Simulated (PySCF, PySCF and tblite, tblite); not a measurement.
**C4H8S2Si: a path driven as rotation about a bond, and NMR exchange**

Aim: the barrier and rate of rotation about a bond in C4H8S2Si (`CSSC1=C[SiH2]C1`), and what it does to NMR lines.

Computed with tblite 0.8.0 (tight binding) and PySCF 2.14.0 (DFT, with response routines of our own); each step states its level. Atoms count from 0 throughout.

### 1 The starting structure

15 atoms, charge 0, multiplicity 1; geometry from: force field or distance geometry start.

Bonds of the start (Å): C0–H7 1.09, C0–H8 1.09, C0–H9 1.10, C0–S1 1.82, C3–C4 1.34, C3–C6 1.56, C4–H10 1.09, C4–Si5 1.85, C6–H13 1.09, C6–H14 1.09, S1–S2 2.06, S2–C3 1.77, Si5–C6 1.88, Si5–H11 1.48, Si5–H12 1.49.

### 2 GFN2-xTB relaxation, start minimum

What the job is given:

```
{"job": {"xc": "GFN2-xTB", "basis": "xTB", "kind": "relax"}, "charge": 0, "multiplicity": 1}
C      2.916500     0.104100    -0.418100
S      2.057300     1.669400    -0.068700
S      0.911500     1.141800     1.562200
C     -0.490600     0.451900     0.730900
C     -1.154000     0.838500    -0.368200
Si    -2.415800    -0.517100    -0.363600
C     -1.354000    -0.772700     1.165300
H      3.586400     0.259500    -1.262600
H      3.510500    -0.216600     0.441600
H      2.184600    -0.673800    -0.678100
H     -0.995200     1.669600    -1.059000
H     -2.222600    -1.513300    -1.446500
H     -3.801700    -0.041800    -0.104500
H     -1.898100    -0.660600     2.107500
H     -0.839100    -1.731100     1.191800
```

Command:

```console
OMP_NUM_THREADS=1 python ens_run.py task.json out
```

This one command runs the whole study; its stages follow in the order run.

What it wrote:

```text
step      E/eV     max force
  0    -566.14940    1.594
  1    -566.23703    0.937
  2    -566.27825    0.568
  3    -566.31284    0.586
  4    -566.35355    0.565
  5    -566.37414    0.382
  6    -566.38519    0.272
  7    -566.39359    0.305
  8    -566.39963    0.203
  9    -566.40261    0.126
 10    -566.40444    0.108
 11    -566.40622    0.115
 12    -566.40800    0.127
 13    -566.40950    0.117
 14    -566.41039    0.064
 15    -566.41084    0.053
 16    -566.41117    0.057
 17    -566.41153    0.070
 18    -566.41196    0.059
 19    -566.41241    0.068
 20    -566.41286    0.062
 21    -566.41342    0.069
 22    -566.41435    0.097
 23    -566.41582    0.145
 24    -566.41762    0.158
 25    -566.41923    0.121
 26    -566.42070    0.134
 27    -566.42213    0.144
 28    -566.42363    0.117
 29    -566.42512    0.110
 30    -566.42642    0.117
 31    -566.42781    0.122
 32    -566.42987    0.133
 33    -566.43311    0.205
 34    -566.43732    0.235
 35    -566.44142    0.194
 36    -566.44472    0.124
 37    -566.44597    0.175
 38    -566.44663    0.178
 39    -566.44882    0.135
 40    -566.45036    0.103
 41    -566.45254    0.100
 42    -566.45449    0.108
 43    -566.45674    0.129
 44    -566.45913    0.126
 45    -566.46159    0.109
 46    -566.46359    0.100
 47    -566.46503    0.107
 48    -566.46614    0.093
 49    -566.46695    0.072
 50    -566.46750    0.099
 51    -566.46812    0.058
 52    -566.46862    0.036
 53    -566.46885    0.041
 54    -566.46917    0.050
 55    -566.46946    0.043
 56    -566.46977    0.038
 57    -566.46999    0.035
 58    -566.47013    0.029
 59    -566.47023    0.026
 60    -566.47032    0.019
 61    -566.47038    0.022
 62    -566.47042    0.017
 63    -566.47045    0.012
 64    -566.47047    0.010
 65    -566.47049    0.010
 66    -566.47051    0.010
 67    -566.47053    0.013
 68    -566.47056    0.016
 69    -566.47059    0.020
 70    -566.47063    0.018
 71    -566.47069    0.021
 72    -566.47076    0.021
 73    -566.47085    0.023
 74    -566.47091    0.022
 75    -566.47095    0.012
 76    -566.47097    0.011
 77    -566.47099    0.011
 78    -566.47102    0.016
 79    -566.47104    0.012
 80    -566.47106    0.006
 81    -566.47106    0.006
 82    -566.47107    0.005
 83    -566.47107    0.006
 84    -566.47108    0.005
 85    -566.47108    0.003
```

Gain 0.322 eV; displacement 0.48 Å root mean square.

### 3 Relaxed scan, rotation

What the job is given:

```
{"job": {"xc": "GFN2-xTB", "basis": "xTB", "coordinate": [["t", [0, 1, 2, 3], 1.0]], "kind": "drive"}, "charge": 0, "multiplicity": 1}
C      2.940574     0.360221    -0.560695
S      2.049742     1.662239     0.355866
S      0.953374     0.553168     1.666467
C     -0.489258     0.150513     0.745660
C     -0.864328     0.481288    -0.496950
Si    -2.469452    -0.496567    -0.389185
C     -1.574906    -0.721457     1.307401
H      3.576153     0.872745    -1.274562
H      3.541908    -0.221918     0.130261
H      2.224319    -0.271539    -1.077697
H     -0.334048     1.107680    -1.194354
H     -2.561476    -1.708717    -1.199867
H     -3.723898     0.247453    -0.344306
H     -2.047819    -0.290070     2.187459
H     -1.225299    -1.717050     1.574555
```

What it wrote:

```text
point  coordinate     E/eV
  0    -71.200     -566.44815
  1    -56.500     -566.38638
  2    -41.800     -566.28639
  3    -26.800     -566.16263
  4    -11.500     -566.05005
  5      4.000     -565.98487
  6     19.700     -565.99329
  7     35.300     -566.15861
  8     50.200     -566.28271
  9     64.900     -566.37498
 10     79.400     -566.41484
 11     94.200     -566.43016
```

The highest point is number 5, 10.7 kcal/mol above the first.

### 4 Nudged elastic band, leg 1

Changed since step 3:

```diff
@@ -1,2 +1,2 @@
-{"job": {"xc": "GFN2-xTB", "basis": "xTB", "coordinate": [["t", [0, 1, 2, 3], 1.0]], "kind": "drive"}, "charge": 0, "multiplicity": 1}
+{"job": {"xc": "GFN2-xTB", "basis": "xTB", "kind": "neb"}, "charge": 0, "multiplicity": 1}
 C      2.940574     0.360221    -0.560695
```

What it wrote:

```text
image   E - E0 / eV
  0       0.0000
  1       0.0611
  2       0.5081
  3       0.1644
  4       0.0971
  5       0.0471
  6       0.0299
```

The highest point is number 2, 11.7 kcal/mol above the first.

### 5 Saddle search, leg 1

What the job is given:

```
{"job": {"xc": "GFN2-xTB", "basis": "xTB", "kind": "saddle"}, "charge": 0, "multiplicity": 1}
C      2.571191     0.293120    -0.705533
S      2.682129     0.956978     0.981051
S      0.727092     1.152305     1.734866
C     -0.438596     0.381002     0.664065
C     -0.762294     0.546666    -0.628259
Si    -2.193298    -0.685833    -0.542214
C     -1.425926    -0.606530     1.222703
H      3.409730     0.725628    -1.241600
H      2.650978    -0.790087    -0.682943
H      1.638267     0.593353    -1.167572
H     -0.322642     1.211010    -1.353954
H     -2.019285    -1.964025    -1.226039
H     -3.535397    -0.134558    -0.690839
H     -2.034461    -0.179025     2.016573
H     -0.947489    -1.500003     1.619695
```

What it wrote:

```text
step      E/eV     max force
  0    -565.96299   0.0440
  1    -565.97056   0.0948
  2    -565.96672   0.0461
  3    -565.96936   0.0275
  4    -565.97344   0.0589
  5    -565.97076   0.0279
  6    -565.97236   0.0288
  7    -565.97401   0.0314
  8    -565.97571   0.0338
  9    -565.97743   0.0352
 10    -565.97919   0.0370
 11    -565.98098   0.0355
 12    -565.98351   0.0413
 13    -565.98608   0.0489
 14    -565.98866   0.0540
 15    -565.99126   0.0565
 16    -565.99382   0.0461
 17    -565.99739   0.0650
 18    -566.00088   0.0770
 19    -566.00414   0.0806
 20    -566.00724   0.0837
 21    -566.01028   0.0683
 22    -566.01432   0.0917
 23    -566.01800   0.1188
 24    -566.02171   0.1092
 25    -566.02551   0.0655
 26    -566.02726   0.0785
 27    -566.02733   0.0399
 28    -566.02748   0.0126
 29    -566.02758   0.0330
 30    -566.02761   0.0093
 31    -566.02764   0.0036
lowest wavenumbers (cm-1): -112.8 27.3 101.7 171.5 192.7 209.7
```

Point group C1; 1 imaginary mode, 113i cm⁻¹, carried by S1, S2, C0. Steps downhill from it reached both ends.

### 6 Shieldings, start: PBE0/pcSseg-1

What the job is given:

```
{"job": {"kind": "nmr", "xc": "PBE0", "basis": "pcSseg-1", "pop": false}, "charge": 0, "multiplicity": 1}
C      2.940574     0.360221    -0.560695
S      2.049742     1.662239     0.355866
S      0.953374     0.553168     1.666467
C     -0.489258     0.150513     0.745660
C     -0.864328     0.481288    -0.496950
Si    -2.469452    -0.496567    -0.389185
C     -1.574906    -0.721457     1.307401
H      3.576153     0.872745    -1.274562
H      3.541908    -0.221918     0.130261
H      2.224319    -0.271539    -1.077697
H     -0.334048     1.107680    -1.194354
H     -2.561476    -1.708717    -1.199867
H     -3.723898     0.247453    -0.344306
H     -2.047819    -0.290070     2.187459
H     -1.225299    -1.717050     1.574555
```

What it wrote:

```text
coarse grid: 14176 points
cycle   1  E = -1242.3291637592  dE =  8.482e-01  |g| = 4.252e-01  |ddm| = 3.783e+00
cycle   2  E = -1242.2950116256  dE =  3.415e-02  |g| = 5.477e-01  |ddm| = 8.929e-01
cycle   3  E = -1242.3744867516  dE = -7.948e-02  |g| = 8.075e-02  |ddm| = 6.116e-01
cycle   4  E = -1242.3760047743  dE = -1.518e-03  |g| = 4.007e-02  |ddm| = 1.523e-01
cycle   5  E = -1242.3764145371  dE = -4.098e-04  |g| = 1.192e-02  |ddm| = 5.469e-02
cycle   6  E = -1242.3764513907  dE = -3.685e-05  |g| = 3.253e-03  |ddm| = 1.817e-02
cycle   7  E = -1242.3764538821  dE = -2.491e-06  |g| = 7.808e-04  |ddm| = 3.608e-03
final grid: 123232 points
cycle   8  E = -1242.4222294205  dE = -2.211e-05  |g| = 8.813e-03  |ddm| = 2.948e-02
cycle   9  E = -1242.4222101791  dE =  1.924e-05  |g| = 1.213e-02  |ddm| = 2.002e-02
cycle  10  E = -1242.4222488128  dE = -3.863e-05  |g| = 7.950e-04  |ddm| = 1.278e-02
cycle  11  E = -1242.4222489738  dE = -1.611e-07  |g| = 2.348e-04  |ddm| = 1.300e-03
cycle  12  E = -1242.4222489873  dE = -1.347e-08  |g| = 6.140e-05  |ddm| = 2.881e-04
cycle  13  E = -1242.4222489881  dE = -8.195e-10  |g| = 2.668e-05  |ddm| = 9.945e-05
converged SCF energy = -1242.4222489881

GIAO shielding tensors (ppm)
atom      isotropic    diamagn.    paramagn.     s11        s22        s33       span
  0 C      161.362     251.571     -90.209    130.609    165.687    187.789     57.180
  1 S      493.163    1056.667    -563.504    322.388    421.117    735.983    413.595
  2 S      363.243    1056.088    -692.845    228.226    319.772    541.732    313.507
  3 C       21.881     263.633    -241.751    -95.109     37.324    123.430    218.539
  4 C       61.398     254.338    -192.940    -38.902     55.317    167.780    206.683
  5 Si     406.040     879.838    -473.797    366.207    419.512    432.401     66.194
  6 C      167.586     251.516     -83.929    148.255    163.932    190.572     42.317
  7 H       29.955      28.915       1.040     24.863     26.310     38.692     13.829
  8 H       29.425      29.427      -0.002     24.668     27.196     36.412     11.743
  9 H       29.192      31.879      -2.687     23.213     29.553     34.809     11.596
 10 H       25.424      32.830      -7.406     22.959     24.168     29.144      6.185
 11 H       26.851      28.849      -1.999     23.927     24.726     31.900      7.973
 12 H       26.823      28.642      -1.819     23.857     24.489     32.123      8.266
 13 H       29.770      29.485       0.285     26.277     27.424     35.610      9.333
 14 H       29.871      30.200      -0.328     26.439     27.716     35.460      9.021
```

Run time: 25 s. Hardware: 1 thread of AMD EPYC 7B13, shared host; peak memory 0.83 GiB.

This run: HOMO -6.66 eV, LUMO -0.62 eV; dipole 1.88 D.

(Part 1 of 2 ends here.)
